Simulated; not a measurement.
# BaIr: one candidate of a structure search, part 2 of 3

The task: take a trial cell of BaIr to zero force and stress.

DFT PBE, scalar-relativistic, plane waves, PAW. Earlier steps stand in the parts before.

**3. Rough relaxation on the coarse mesh**

The input, input.yaml:

```yaml
crystal:
  lattice:
    - [3.39776467, 0.0, 0.0]
    - [-1.69888234, 2.94255052, 0.0]
    - [0.0, 0.0, 5.33014805]
  atoms:
    - { symbol: Ba, position: [0.0, 0.0, 0.2991896] }
    - { symbol: Ir, position: [0.0, 0.0, 0.83383446] }
basis:
  ecutwfc: 420
kpoints:
  mp_grid: { grid: [6, 6, 4] }
hamiltonian:
  xc: pbe
scf:
  occupations: { method: gaussian, width: 0.1 }
  lower_state_search: "off"
output:
  forces: true
  stress: true
  eigenvalues: true
relax:
  adjacent_minimum: "off"
  f_tol: 0.04
  max_steps: 70
  cell: { stress_tol: 0.4 }
```

The run is started by

```console
$ dft run input.yaml --threads 1 --pin off --max-ram 2048MiB --backend cpu --events-out ev --progress --plain --runs-dir out
```

The program printed:

```text
Warning: RAYON_NUM_THREADS=1 ignored (pool sized by the plan → 1); use --threads N
Engine: dft, x86_64-unknown-linux-gnu
Pseudopotentials: kind: paw
Pseudopotential: Ba, paw, valence charge 10, recommended cutoff 420 eV (normal), Ba.paw
Pseudopotential: Ir, paw, valence charge 17, recommended cutoff 420 eV (normal), Ir.paw
Functional definition: PBE
  parameter kappa = 0.804
  parameter beta = 0.06672455060314922
  exchange = pbe_x(kappa = kappa, mu = beta*pi^2/3)
  correlation = pbe_c(beta = beta)
Crystal: 2 atoms, lattice volume = 53.291 Å³
Basis set: ecut = 420 eV, 1085 PW (Γ), exchange–correlation on 48×48×72 points (8 copies of the dense FFT grid, shifted against one another)
Bands: 18, of which v1, the nominal top of the filled ones, is band 14 counted from 1 (13 counted from 0)
Symmetry: 12 space group operations
Space group: P6mm (ITA 183), of the structure as read, at distance tolerance 3.8e-5 Å
k-points: 21 of 144 (time reversal used)
Non-local potential: Ba, projectors of the file, l = 0: 3, l = 1: 2, l = 2: 2, l = 3: 2
Non-local potential: Ir, projectors of the file, l = 0: 3, l = 1: 2, l = 2: 2, l = 3: 1
PAW form: soft (Blöchl's): semilocal exchange-correlation on the pseudo side does not see the compensation charge
PAW one-centre angular grid: Ba, 194 points (default); XC on 64 Gauss nodes
PAW one-centre angular grid: Ir, 590 points (default); XC on 64 Gauss nodes
Initial density: superposition of atomic densities (neutral atoms: chi_scale 0, normalization atom), corrected by the library's trained network
Initial wavefunctions: pseudopotential atomic-orbital guess
Functional: x = pbe(κ = 0.804, μ = 0.2195149727645171), c = pbe(β = 0.06672455060314922)
SCF iter   1: F=—  HF=-17882.367806 eV  |F-HF|=—  |Δ(HF+E_count)|=         —  Δρ=1.75e-2  dr2=3.86e-1  ethr=1.77e-3  ⟨swp⟩=7.1  Hψ=2283  notcnv=0
preconditioner: auto → Kerker (q_TF=auto, 2.436 Å⁻¹)  [metal: Δε(μ)=0.095 eV  Ē_g=8.635 eV  σ=0.100 eV  W_gap=0.43  n_scr=10 (ndim 8)  ℏωp=21.0 eV  f_vac=0.000  D(μ)=2.58/eV (n_scr^D=22)]
SCF iter   2: F=—  HF=-17882.335994 eV  |F-HF|=—  |Δ(HF+E_count)|=   3.18e-2  Δρ=8.79e-3  dr2=1.04e-1  ethr=1.43e-3  ⟨swp⟩=1.1  Hψ=548  notcnv=0
SCF iter   3: F=—  HF=-17882.324756 eV  |F-HF|=—  |Δ(HF+E_count)|=   1.12e-2  Δρ=2.20e-3  dr2=1.84e-3  ethr=3.84e-4  ⟨swp⟩=1.8  Hψ=488  notcnv=0  defer=3
SCF iter   4: F=—  HF=-17882.324296 eV  |F-HF|=—  |Δ(HF+E_count)|=   4.60e-4  Δρ=1.06e-3  dr2=7.86e-4  ethr=6.83e-6  ⟨swp⟩=2.1  Hψ=644  notcnv=0  defer=3
SCF iter   5: F=—  HF=-17882.324220 eV  |F-HF|=—  |Δ(HF+E_count)|=   7.60e-5  Δρ=1.93e-4  dr2=2.14e-5  ethr=2.91e-6  ⟨swp⟩=1.3  Hψ=380  notcnv=0  defer=3
SCF iter   6: F=—  HF=-17882.324185 eV  |F-HF|=—  |Δ(HF+E_count)|=   3.47e-5  Δρ=4.19e-5  dr2=1.32e-6  ethr=7.94e-8  ⟨swp⟩=2.2  Hψ=640  notcnv=0  defer=3
SCF iter   7: F=—  HF=-17882.324185 eV  |F-HF|=—  |Δ(HF+E_count)|=   4.65e-8  Δρ=1.38e-5  dr2=1.97e-7  ethr=4.88e-9  ⟨swp⟩=2.2  Hψ=612  notcnv=0  defer=3
SCF iter   8: F=-17882.324185 eV  HF=-17882.324185 eV  |F-HF|=2.53e-8  |Δ(HF+E_count)|=   1.11e-8  Δρ=6.30e-6  dr2=3.41e-8  ethr=3.70e-10  ⟨swp⟩=7.3  Hψ=1871  notcnv=0
SCF 1 converged in 8 iterations: F = -17882.324185 eV  dr2 = 3.41e-8
relax step   1: F+E_penalty+E_count = -17882.32418500 eV  Δ(F+E_penalty+E_count) = +0.000e0 eV  max|allowed force component| = 1.068e0 eV/Å  Δτ_max = 0.0000 Å  P = -1.896 GPa  Ω = 53.291 Å³  (8 SCF iters, dr2 threshold 1.00e-7 eV, accepted)
Crystal: 2 atoms, lattice volume = 48.054 Å³
Basis set: ecut = 420 eV, 953 PW (Γ), exchange–correlation on 48×48×72 points (8 copies of the dense FFT grid, shifted against one another)
Initial density: handed on by an earlier stage of this run
Initial wavefunctions: those handed on with the density
SCF iter   1: F=—  HF=-17882.820243 eV  |F-HF|=—  |Δ(HF+E_count)|=         —  Δρ=4.41e-2  dr2=3.04e0  ethr=3.10e-3  ⟨swp⟩=8.3  Hψ=2519  notcnv=0
preconditioner: auto → Kerker (q_TF=auto, 2.478 Å⁻¹)  [metal: Δε(μ)=0.047 eV  Ē_g=8.811 eV  σ=0.100 eV  W_gap=0.25  n_scr=10 (ndim 8)  ℏωp=22.1 eV  f_vac=0.000  D(μ)=4.51/eV (n_scr^D=54)]
SCF iter   2: F=—  HF=-17882.643693 eV  |F-HF|=—  |Δ(HF+E_count)|=   1.77e-1  Δρ=1.90e-2  dr2=5.33e-1  ethr=3.10e-3  ⟨swp⟩=1.7  Hψ=570  notcnv=0
preconditioner: auto → none  [insulator: Δε(μ)=0.132 eV  Ē_g=8.862 eV  σ=0.100 eV  W_gap=0.62  n_scr=10 (ndim 8)  ℏωp=22.1 eV  f_vac=0.000  D(μ)=2.44/eV (n_scr^D=22)  ε∞_Penn≈7.2]
SCF iter   3: F=—  HF=-17882.593768 eV  |F-HF|=—  |Δ(HF+E_count)|=   4.99e-2  Δρ=1.48e-2  dr2=2.70e-1  ethr=1.97e-3  ⟨swp⟩=2.3  Hψ=631  notcnv=0  defer=2
SCF iter   4: F=—  HF=-17882.563378 eV  |F-HF|=—  |Δ(HF+E_count)|=   3.04e-2  Δρ=6.08e-3  dr2=7.56e-2  ethr=1.00e-3  ⟨swp⟩=2.3  Hψ=742  notcnv=0  defer=4
SCF iter   5: F=—  HF=-17882.552591 eV  |F-HF|=—  |Δ(HF+E_count)|=   1.08e-2  Δρ=1.54e-3  dr2=3.92e-3  ethr=2.80e-4  ⟨swp⟩=1.7  Hψ=471  notcnv=0  defer=5
SCF iter   6: F=—  HF=-17882.552844 eV  |F-HF|=—  |Δ(HF+E_count)|=   2.53e-4  Δρ=1.89e-3  dr2=6.05e-3  ethr=1.45e-5  ⟨swp⟩=2.0  Hψ=621  notcnv=0  defer=5
SCF iter   7: F=—  HF=-17882.552201 eV  |F-HF|=—  |Δ(HF+E_count)|=   6.43e-4  Δρ=2.61e-4  dr2=6.87e-5  ethr=1.45e-5  ⟨swp⟩=1.7  Hψ=439  notcnv=0  defer=5
SCF iter   8: F=—  HF=-17882.552197 eV  |F-HF|=—  |Δ(HF+E_count)|=   3.67e-6  Δρ=1.18e-4  dr2=2.46e-5  ethr=2.54e-7  ⟨swp⟩=2.0  Hψ=644  notcnv=0  defer=5
SCF iter   9: F=—  HF=-17882.552195 eV  |F-HF|=—  |Δ(HF+E_count)|=   2.53e-6  Δρ=1.54e-5  dr2=2.43e-7  ethr=9.11e-8  ⟨swp⟩=1.2  Hψ=376  notcnv=0  defer=5
SCF iter  10: F=-17882.552195 eV  HF=-17882.552195 eV  |F-HF|=1.72e-9  |Δ(HF+E_count)|=   1.49e-8  Δρ=3.17e-6  dr2=3.39e-9  ethr=7.41e-10  ⟨swp⟩=8.3  Hψ=1934  notcnv=0
SCF 2 converged in 10 iterations: F = -17882.552195 eV  dr2 = 3.39e-9
relax step   2: F+E_penalty+E_count = -17882.55219467 eV  Δ(F+E_penalty+E_count) = -2.280e-1 eV  max|allowed force component| = 2.952e-1 eV/Å  Δτ_max = 0.0681 Å  P = -0.753 GPa  Ω = 48.054 Å³  energy of the carried Pulay correction = +6.702e-4 eV  (10 SCF iters, dr2 threshold 2.00e-7 eV, accepted)
Crystal: 2 atoms, lattice volume = 44.377 Å³
Basis set: ecut = 420 eV, 893 PW (Γ), exchange–correlation on 48×48×72 points (8 copies of the dense FFT grid, shifted against one another)
SCF iter   1: F=—  HF=-17882.732932 eV  |F-HF|=—  |Δ(HF+E_count)|=         —  Δρ=4.02e-2  dr2=1.93e0  ethr=3.10e-3  ⟨swp⟩=8.0  Hψ=2496  notcnv=0
preconditioner: auto → Kerker (q_TF=auto, 2.511 Å⁻¹)  [metal: Δε(μ)=0.018 eV  Ē_g=9.045 eV  σ=0.100 eV  W_gap=0.10  n_scr=10 (ndim 8)  ℏωp=23.0 eV  f_vac=0.000  D(μ)=4.27/eV (n_scr^D=42)]
SCF iter   2: F=—  HF=-17882.602036 eV  |F-HF|=—  |Δ(HF+E_count)|=   1.31e-1  Δρ=1.47e-2  dr2=2.79e-1  ethr=3.10e-3  ⟨swp⟩=1.7  Hψ=576  notcnv=0  defer=1
SCF iter   3: F=—  HF=-17882.569551 eV  |F-HF|=—  |Δ(HF+E_count)|=   3.25e-2  Δρ=7.44e-3  dr2=1.10e-1  ethr=1.03e-3  ⟨swp⟩=2.0  Hψ=478  notcnv=0  defer=4
SCF iter   4: F=—  HF=-17882.550762 eV  |F-HF|=—  |Δ(HF+E_count)|=   1.88e-2  Δρ=2.37e-3  dr2=1.15e-2  ethr=4.07e-4  ⟨swp⟩=2.0  Hψ=662  notcnv=0  defer=4
SCF iter   5: F=—  HF=-17882.548121 eV  |F-HF|=—  |Δ(HF+E_count)|=   2.64e-3  Δρ=8.99e-4  dr2=6.66e-4  ethr=4.25e-5  ⟨swp⟩=2.1  Hψ=609  notcnv=0  defer=4
SCF iter   6: F=—  HF=-17882.548013 eV  |F-HF|=—  |Δ(HF+E_count)|=   1.08e-4  Δρ=1.81e-4  dr2=2.23e-5  ethr=2.47e-6  ⟨swp⟩=2.3  Hψ=611  notcnv=0  defer=4
SCF iter   7: F=—  HF=-17882.548010 eV  |F-HF|=—  |Δ(HF+E_count)|=   3.28e-6  Δρ=3.65e-5  dr2=6.88e-7  ethr=8.24e-8  ⟨swp⟩=2.1  Hψ=633  notcnv=0  defer=4
SCF iter   8: F=-17882.548010 eV  HF=-17882.548010 eV  |F-HF|=5.13e-8  |Δ(HF+E_count)|=   4.77e-8  Δρ=8.18e-6  dr2=7.33e-8  ethr=7.41e-10  ⟨swp⟩=9.0  Hψ=2265  notcnv=0
SCF 3 converged in 8 iterations: F = -17882.548010 eV  dr2 = 7.33e-8
relax step   3: F+E_penalty+E_count = -17882.54801005 eV  Δ(F+E_penalty+E_count) = +4.185e-3 eV  max|allowed force component| = 2.308e-2 eV/Å  Δτ_max = 0.0222 Å  P = +4.843 GPa  Ω = 44.377 Å³  energy of the carried Pulay correction = +1.184e-3 eV  (8 SCF iters, dr2 threshold 2.00e-7 eV, rejected (line search))
Crystal: 2 atoms, lattice volume = 47.213 Å³
Basis set: ecut = 420 eV, 907 PW (Γ), exchange–correlation on 48×48×72 points (8 copies of the dense FFT grid, shifted against one another)
SCF iter   1: F=—  HF=-17882.655515 eV  |F-HF|=—  |Δ(HF+E_count)|=         —  Δρ=2.24e-2  dr2=8.46e-1  ethr=3.10e-3  ⟨swp⟩=8.1  Hψ=2431  notcnv=0
preconditioner: auto → Kerker (q_TF=auto, 2.486 Å⁻¹)  [metal: Δε(μ)=0.016 eV  Ē_g=9.053 eV  σ=0.100 eV  W_gap=0.09  n_scr=10 (ndim 8)  ℏωp=22.3 eV  f_vac=0.000  D(μ)=2.57/eV (n_scr^D=22)]
SCF iter   2: F=—  HF=-17882.595881 eV  |F-HF|=—  |Δ(HF+E_count)|=   5.96e-2  Δρ=7.56e-3  dr2=1.10e-1  ethr=3.10e-3  ⟨swp⟩=1.2  Hψ=550  notcnv=0
SCF iter   3: F=—  HF=-17882.585300 eV  |F-HF|=—  |Δ(HF+E_count)|=   1.06e-2  Δρ=2.47e-3  dr2=8.82e-3  ethr=4.08e-4  ⟨swp⟩=1.8  Hψ=442  notcnv=0  defer=2
SCF iter   4: F=—  HF=-17882.583483 eV  |F-HF|=—  |Δ(HF+E_count)|=   1.82e-3  Δρ=2.44e-3  dr2=1.84e-3  ethr=3.27e-5  ⟨swp⟩=2.2  Hψ=652  notcnv=0  defer=2
SCF iter   5: F=—  HF=-17882.583231 eV  |F-HF|=—  |Δ(HF+E_count)|=   2.52e-4  Δρ=4.03e-4  dr2=2.69e-4  ethr=6.81e-6  ⟨swp⟩=1.7  Hψ=406  notcnv=0  defer=2
SCF iter   6: F=—  HF=-17882.583186 eV  |F-HF|=—  |Δ(HF+E_count)|=   4.51e-5  Δρ=4.96e-4  dr2=6.64e-5  ethr=9.96e-7  ⟨swp⟩=2.2  Hψ=636  notcnv=0  defer=2
SCF iter   7: F=—  HF=-17882.583179 eV  |F-HF|=—  |Δ(HF+E_count)|=   6.99e-6  Δρ=3.63e-5  dr2=6.46e-7  ethr=2.46e-7  ⟨swp⟩=1.4  Hψ=382  notcnv=0  defer=2
SCF iter   8: F=—  HF=-17882.583176 eV  |F-HF|=—  |Δ(HF+E_count)|=   3.30e-6  Δρ=1.50e-5  dr2=7.32e-8  ethr=2.39e-9  ⟨swp⟩=2.8  Hψ=689  notcnv=0  defer=2
SCF iter   9: F=—  HF=-17882.583176 eV  |F-HF|=—  |Δ(HF+E_count)|=   1.24e-8  Δρ=1.66e-6  dr2=1.37e-9  ethr=2.71e-10  ⟨swp⟩=2.2  Hψ=631  notcnv=0  defer=2
SCF iter  10: F=-17882.583176 eV  HF=-17882.583176 eV  |F-HF|=1.82e-11  |Δ(HF+E_count)|=  2.95e-10  Δρ=3.90e-7  dr2=8.38e-11  ethr=4.74e-12  ⟨swp⟩=7.6  Hψ=1698  notcnv=0
SCF 4 converged in 10 iterations: F = -17882.583176 eV  dr2 = 8.38e-11
relax step   4: F+E_penalty+E_count = -17882.58317577 eV  Δ(F+E_penalty+E_count) = -3.098e-2 eV  max|allowed force component| = 4.931e-2 eV/Å  Δτ_max = 0.0185 Å  P = -0.346 GPa  Ω = 47.213 Å³  energy of the carried Pulay correction = +7.844e-4 eV  (10 SCF iters, accepted)
Crystal: 2 atoms, lattice volume = 46.808 Å³
Basis set: ecut = 420 eV, 895 PW (Γ), exchange–correlation on 48×48×72 points (8 copies of the dense FFT grid, shifted against one another)
iter 1 solved again at ethr=1.43e-4 eV; its pass at ethr=3.10e-3 eV (dr2=3.87e-2 eV) is discarded
SCF iter   1: F=—  HF=-17882.589781 eV  |F-HF|=—  |Δ(HF+E_count)|=         —  Δρ=7.54e-3  dr2=3.82e-2  ethr=1.43e-4  ⟨swp⟩=1.8  Hψ=2658  notcnv=0
preconditioner: auto → Kerker (q_TF=auto, 2.489 Å⁻¹)  [metal: Δε(μ)=0.039 eV  Ē_g=8.959 eV  σ=0.100 eV  W_gap=0.22  n_scr=10 (ndim 8)  ℏωp=22.4 eV  f_vac=0.000  D(μ)=4.63/eV (n_scr^D=66)]
SCF iter   2: F=—  HF=-17882.585725 eV  |F-HF|=—  |Δ(HF+E_count)|=   4.06e-3  Δρ=3.05e-3  dr2=2.85e-3  ethr=1.41e-4  ⟨swp⟩=1.9  Hψ=532  notcnv=0
SCF iter   3: F=—  HF=-17882.585239 eV  |F-HF|=—  |Δ(HF+E_count)|=   4.86e-4  Δρ=8.28e-4  dr2=1.02e-3  ethr=1.05e-5  ⟨swp⟩=1.7  Hψ=461  notcnv=0
SCF iter   4: F=—  HF=-17882.584960 eV  |F-HF|=—  |Δ(HF+E_count)|=   2.80e-4  Δρ=3.61e-4  dr2=1.85e-4  ethr=3.78e-6  ⟨swp⟩=2.5  Hψ=638  notcnv=0
SCF iter   5: F=—  HF=-17882.584939 eV  |F-HF|=—  |Δ(HF+E_count)|=   2.11e-5  Δρ=1.31e-4  dr2=1.01e-5  ethr=6.85e-7  ⟨swp⟩=2.1  Hψ=532  notcnv=0
SCF iter   6: F=—  HF=-17882.584937 eV  |F-HF|=—  |Δ(HF+E_count)|=   1.04e-6  Δρ=9.31e-5  dr2=3.38e-6  ethr=3.73e-8  ⟨swp⟩=2.5  Hψ=641  notcnv=0
SCF iter   7: F=-17882.584937 eV  HF=-17882.584937 eV  |F-HF|=9.97e-9  |Δ(HF+E_count)|=   4.43e-7  Δρ=1.01e-5  dr2=5.33e-8  ethr=7.41e-10  ⟨swp⟩=5.6  Hψ=1991  notcnv=0
SCF 5 converged in 7 iterations: F = -17882.584937 eV  dr2 = 5.33e-8
relax step   5: F+E_penalty+E_count = -17882.58493701 eV  Δ(F+E_penalty+E_count) = -1.761e-3 eV  max|allowed force component| = 1.220e-2 eV/Å  Δτ_max = 0.0043 Å  P = +0.317 GPa  Ω = 46.808 Å³  energy of the carried Pulay correction = +8.400e-4 eV  (7 SCF iters, dr2 threshold 2.00e-7 eV, accepted)
Crystal: 2 atoms, lattice volume = 47.116 Å³
iter 1 solved again at ethr=1.85e-4 eV; its pass at ethr=3.10e-3 eV (dr2=5.00e-2 eV) is discarded
SCF iter   1: F=—  HF=-17882.592605 eV  |F-HF|=—  |Δ(HF+E_count)|=         —  Δρ=1.15e-2  dr2=4.96e-2  ethr=1.85e-4  ⟨swp⟩=1.9  Hψ=2713  notcnv=0
preconditioner: auto → Kerker (q_TF=auto, 2.487 Å⁻¹)  [metal: Δε(μ)=0.055 eV  Ē_g=8.910 eV  σ=0.100 eV  W_gap=0.29  n_scr=10 (ndim 8)  ℏωp=22.3 eV  f_vac=0.000  D(μ)=4.45/eV (n_scr^D=54)]
SCF iter   2: F=—  HF=-17882.586876 eV  |F-HF|=—  |Δ(HF+E_count)|=   5.73e-3  Δρ=3.95e-3  dr2=5.28e-3  ethr=1.84e-4  ⟨swp⟩=1.9  Hψ=516  notcnv=0
SCF iter   3: F=—  HF=-17882.586070 eV  |F-HF|=—  |Δ(HF+E_count)|=   8.07e-4  Δρ=6.73e-4  dr2=2.73e-4  ethr=1.95e-5  ⟨swp⟩=2.0  Hψ=465  notcnv=0
SCF iter   4: F=—  HF=-17882.586000 eV  |F-HF|=—  |Δ(HF+E_count)|=   6.94e-5  Δρ=2.27e-4  dr2=7.39e-5  ethr=1.01e-6  ⟨swp⟩=2.0  Hψ=656  notcnv=0
SCF iter   5: F=—  HF=-17882.585995 eV  |F-HF|=—  |Δ(HF+E_count)|=   5.64e-6  Δρ=1.27e-4  dr2=8.02e-6  ethr=2.74e-7  ⟨swp⟩=2.0  Hψ=580  notcnv=0
SCF iter   6: F=—  HF=-17882.585992 eV  |F-HF|=—  |Δ(HF+E_count)|=   2.47e-6  Δρ=3.65e-5  dr2=7.22e-7  ethr=2.97e-8  ⟨swp⟩=2.1  Hψ=661  notcnv=0
SCF iter   7: F=-17882.585992 eV  HF=-17882.585992 eV  |F-HF|=6.16e-9  |Δ(HF+E_count)|=   2.06e-7  Δρ=6.91e-6  dr2=1.85e-8  ethr=7.41e-10  ⟨swp⟩=8.0  Hψ=2207  notcnv=0
SCF 6 converged in 7 iterations: F = -17882.585992 eV  dr2 = 1.85e-8
relax step   6: F+E_penalty+E_count = -17882.58599194 eV  Δ(F+E_penalty+E_count) = -1.055e-3 eV  max|allowed force component| = 4.623e-4 eV/Å  Δτ_max = 0.0014 Å  P = +0.045 GPa  Ω = 47.116 Å³  energy of the carried Pulay correction = +7.977e-4 eV  (7 SCF iters, dr2 threshold 2.00e-7 eV, accepted)
Basis set: ecut = 420 eV, 895 PW (Γ), exchange–correlation on 48×48×80 points (8 copies of the dense FFT grid, shifted against one another)
Initial wavefunctions: pseudopotential atomic-orbital guess (no wavefunctions were taken with the density)
iter 1 solved again at ethr=1.66e-7 eV; its pass at ethr=3.10e-3 eV (dr2=4.48e-5 eV) is discarded
SCF iter   1: F=—  HF=-17882.584747 eV  |F-HF|=—  |Δ(HF+E_count)|=         —  Δρ=2.93e-4  dr2=5.44e-6  ethr=1.66e-7  ⟨swp⟩=4.0  Hψ=3462  notcnv=0
preconditioner: auto → Kerker (q_TF=auto, 2.487 Å⁻¹)  [metal: Δε(μ)=0.025 eV  Ē_g=8.913 eV  σ=0.100 eV  W_gap=0.14  n_scr=10 (ndim 8)  ℏωp=22.3 eV  f_vac=0.000  D(μ)=4.92/eV (n_scr^D=66)]
SCF iter   2: F=—  HF=-17882.584756 eV  |F-HF|=—  |Δ(HF+E_count)|=   9.46e-6  Δρ=1.49e-4  dr2=1.66e-6  ethr=2.01e-8  ⟨swp⟩=1.9  Hψ=497  notcnv=0
SCF iter   3: F=—  HF=-17882.584762 eV  |F-HF|=—  |Δ(HF+E_count)|=   5.64e-6  Δρ=5.02e-5  dr2=4.12e-7  ethr=6.15e-9  ⟨swp⟩=2.7  Hψ=672  notcnv=0
SCF iter   4: F=—  HF=-17882.584762 eV  |F-HF|=—  |Δ(HF+E_count)|=   1.46e-7  Δρ=4.66e-6  dr2=2.98e-9  ethr=1.52e-9  ⟨swp⟩=1.4  Hψ=386  notcnv=0
iter 5 did not close the SCF: its close was put off for the readings that it lacked (scf_convergence_deferred on its scf_iter line)
SCF iter   5: F=-17882.584762 eV  HF=-17882.584762 eV  |F-HF|=2.33e-10  |Δ(HF+E_count)|=   1.59e-9  Δρ=9.62e-7  dr2=4.63e-10  ethr=1.10e-11  ⟨swp⟩=2.0  Hψ=658  notcnv=0
SCF iter   6: F=-17882.584762 eV  HF=-17882.584762 eV  |F-HF|=7.28e-12  |Δ(HF+E_count)|=  1.09e-11  Δρ=1.50e-7  dr2=4.91e-12  ethr=1.72e-12  ⟨swp⟩=4.0  Hψ=1342  notcnv=0
SCF 7 converged in 6 iterations: F = -17882.584762 eV  dr2 = 4.91e-12
relax step   7: F+E_penalty+E_count = -17882.58476228 eV  Δ(F+E_penalty+E_count) = +1.230e-3 eV  max|allowed force component| = 4.728e-4 eV/Å  Δτ_max = 0.0000 Å  P = +0.050 GPa  Ω = 47.116 Å³  stress off target by 7.29e-2 GPa  SCF on the basis re-selected at this cell (its energy is not comparable with the rows above)  (6 SCF iters)
basis re-selected at this cell: Δ(F+E_penalty+E_count) = +1.230e-3 eV, ΔP = +0.005 GPa vs the last step (what re-selecting the basis moved, of the pressure what is left beyond the Pulay correction that the steps carried, after the strain that the cell walked since its last selection, with what the two solves' SCF thresholds leave and, on support functions, any second-order correction that the steps lacked; it is no measure of the basis error at this ecutwfc). The dense FFT grid was sized anew with the basis: this SCF ran on 24×24×40 points, the steps before it on 24×24×36, so part of this shift can come from that change (see relax.cell in the input reference). This SCF's stress stands 7.29e-2 GPa from its target on what of the cell is left free (relax.cell.stress_tol is 4.00e-1 GPa) and its largest allowed force component is 4.73e-4 eV/Å (relax.f_tol is 4.00e-2 eV/Å): within both
SCF converged after 6 iterations
Free energy (F): -17882.584762 eV
Harris-Foulkes:  -17882.584762 eV  (|F-HF|=7.28e-12)
Internal energy: -17882.560144 eV  (E = F + TS)
E sigma→0 (E₀):  -17882.572453 eV
Entropy (-TS):   -0.024619 eV (-12.309 meV/atom)
Fermi energy:    15.514368 eV
--- Per-component energies (eV) ---
  E_band       = -210.781498
  E_kinetic    = 796.801231
  E_local      = -2065.063719  (includes V_loc(G=0)·N_el)
  E_nonlocal   = 133.476347
  E_hartree    = 814.931665
  E_xc         = -436.502188
  E_vxc        = -436.683918  (∫ρ·V_xc dr)
  E_paw        = -14450.725639  (= ΣΔE_a)
  E_vpaw       = -269.174784  (= ΣTr[D̂ρ^β])
  E_aug_tail   = 0.000066  (compensation charges beyond the density's cutoff)
  E_ewald      = -2675.477907
  E_smearing   = -0.024619  (= −TS)
  E_closure    = 0.000000  (closes the sum)
  Σ components = -17882.584762   (vs F -17882.584762, Δ=0.00e0)
--- Forces (eV/Å), atoms counted from 1 ---
  atom   1  Ba    -0.00000000    -0.00000000     0.00047264
  atom   2  Ir     0.00000000     0.00000000    -0.00047302
  max |Σ_I F_I| component: 3.81e-7 eV/Å
--- Stress (GPa, compression-positive) ---
        0.038294       0.000000       0.000000
        0.000000       0.038294       0.000000
        0.000000       0.000000       0.072914
  P = ⅓ Tr σ = 0.0498 GPa (0.498 kbar)
--- Band table (eV; the first three rows and the last of 21) ---
  k-point 0: bands = ["-75.7077", "-32.5808", "-32.5808", "-32.5334", "-13.3805", "1.4843", "4.4258", "4.4258", "9.8620", "12.4413", "13.9837", "13.9837", "14.8441", "14.8441", "16.3638", "18.9012", "18.9012", "19.1799"]
  k-point 1: bands = ["-75.7077", "-32.5808", "-32.5808", "-32.5336", "-13.3648", "1.2390", "4.4152", "4.4152", "10.3085", "13.1683", "13.9924", "13.9924", "14.9645", "14.9645", "16.0112", "18.4028", "18.8499", "18.8499"]
  k-point 2: bands = ["-75.7077", "-32.5808", "-32.5808", "-32.5338", "-13.3489", "1.0142", "4.4047", "4.4047", "10.6394", "14.0011", "14.0011", "15.0911", "15.0911", "15.3887", "15.4858", "15.9587", "18.7997", "18.7997"]
  k-point 20: bands = ["-75.7024", "-32.6610", "-32.6610", "-32.5181", "-11.9973", "0.5694", "0.5694", "2.3114", "13.3099", "13.3099", "13.5819", "13.5819", "15.4272", "16.8161", "16.8161", "19.5569", "19.7398", "19.9346"]
--- Relaxed structure (6 steps of the walk, 5 accepted, 1 SCFs on fresh bases) ---
  F+E_penalty+E_count = -17882.58476228 eV   max|allowed force component| = 4.728e-4 eV/Å   (the final SCF, on the basis selected at the relaxed cell)
  cell:  # Å, volume = 47.1159 Å³
    - [3.146684167524776, 2.673432476661259e-9, -5.412003632033455e-33]
    - [-1.5733420860776484, 2.725108425426028, 3.584803868248238e-33]
    - [-8.489928942440941e-33, 1.5918656254656114e-33, 5.494528438579392]
  atoms:
    - { symbol: Ba, position: [-1.795793324026006e-34, -1.9737657666514327e-34, 0.3165014639382356] }
    - { symbol: Ir, position: [1.795793324026001e-34, 1.9737657666514336e-34, 0.8165225960617645] }
```

It took 22 s on 1 thread of Intel Xeon Platinum 8175M at 2.50GHz (Skylake/Cascade Lake), shared host; peak memory 0.41 GiB.

The steps of the relaxation:

| step | E - E(step 1) (eV/cell) | largest force component (eV/Å) | pressure (GPa) | volume (Å³) |
| --- | --- | --- | --- | --- |
| 1 | 0.0000 | 1.0678 | -1.90 | 53.29 |
| 2 | -0.2280 | 0.2952 | -0.75 | 48.05 |
| 3 | -0.2238 | 0.0231 | 4.84 | 44.38 |
| 4 | -0.2590 | 0.0493 | -0.35 | 47.21 |
| 5 | -0.2608 | 0.0122 | 0.32 | 46.81 |
| 6 | -0.2618 | 0.0005 | 0.04 | 47.12 |
| 7 | -0.2606 | 0.0005 | 0.05 | 47.12 |

Step 1 is the start. Step 7 repeats the geometry before it on a plane-wave basis chosen anew for that cell, so its energy need not be comparable with the rows above. Step 3 was tried and not accepted.

|  | before | after | change |
| --- | --- | --- | --- |
| a (Å) | 3.398 | 3.147 | -7.4 % |
| b (Å) | 3.398 | 3.147 | -7.4 % |
| c (Å) | 5.330 | 5.495 | +3.1 % |
| volume (Å³/atom) | 26.65 | 23.56 | -11.6 % |
| shortest distance (Å) | 2.480 | 2.747 | +10.8 % |
| space group (0.01 Å) | P6mm | P6/mmm | changed |

(Continued in part 3 of 3.)
